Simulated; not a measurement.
# Ir (hcp): from the first guess to the electronic structure

Computed with an electronic-structure code (DFT r²SCAN, scalar-relativistic, plane waves, PAW (the target; the first runs use scalar-relativistic PBE), unless a step's input says otherwise).

## Step 1: The starting structure

It takes space group P6_3/mmc (No. 194, hexagonal). Conventional cell: a = 2.715 Å, b = 2.715 Å, c = 4.435 Å, α = 90.00°, β = 90.00°, γ = 120.00°. Ir (site symmetry -6m2) is surrounded by 12 Ir at 2.72 Å.

Structure file:

```
Ir
1.0
     2.71510    0.00000    0.00000
    -1.35755    2.35135    0.00000
     0.00000    0.00000    4.43467
Ir
2
Direct
  0.33333 0.66667 0.75000
  0.66667 0.33333 0.25000
```

## Step 2: Relaxing cell and atoms (PBE, 8×8×4 mesh)

Contents of input.yaml:

```yaml
crystal:
  lattice:
    - [2.7151030582, 0.0, 0.0]
    - [-1.3575515291, 2.3513482223, 0.0]
    - [0.0, 0.0, 4.4346683284]
  atoms:
    - { symbol: Ir, position: [0.3333333333, 0.6666666667, 0.75] }
    - { symbol: Ir, position: [0.6666666667, 0.3333333333, 0.25] }
basis:
  ecutwfc: 420
  ecutrho_ratio: 4
kpoints:
  mp_grid: { grid: [8, 8, 4] }
hamiltonian:
  xc: pbe
scf:
  occupations: { method: gaussian, width: 0.05 }
output:
  forces: true
  stress: true
  eigenvalues: true
relax:
  f_tol: 0.03
  max_steps: 60
  cell: { stress_tol: 0.3 }
```

**Question.** How long does this run take on 2 threads of an Arm CPU, shared host, and how much memory does it need?

About 2.8 s, with a peak of 0.28 GiB.
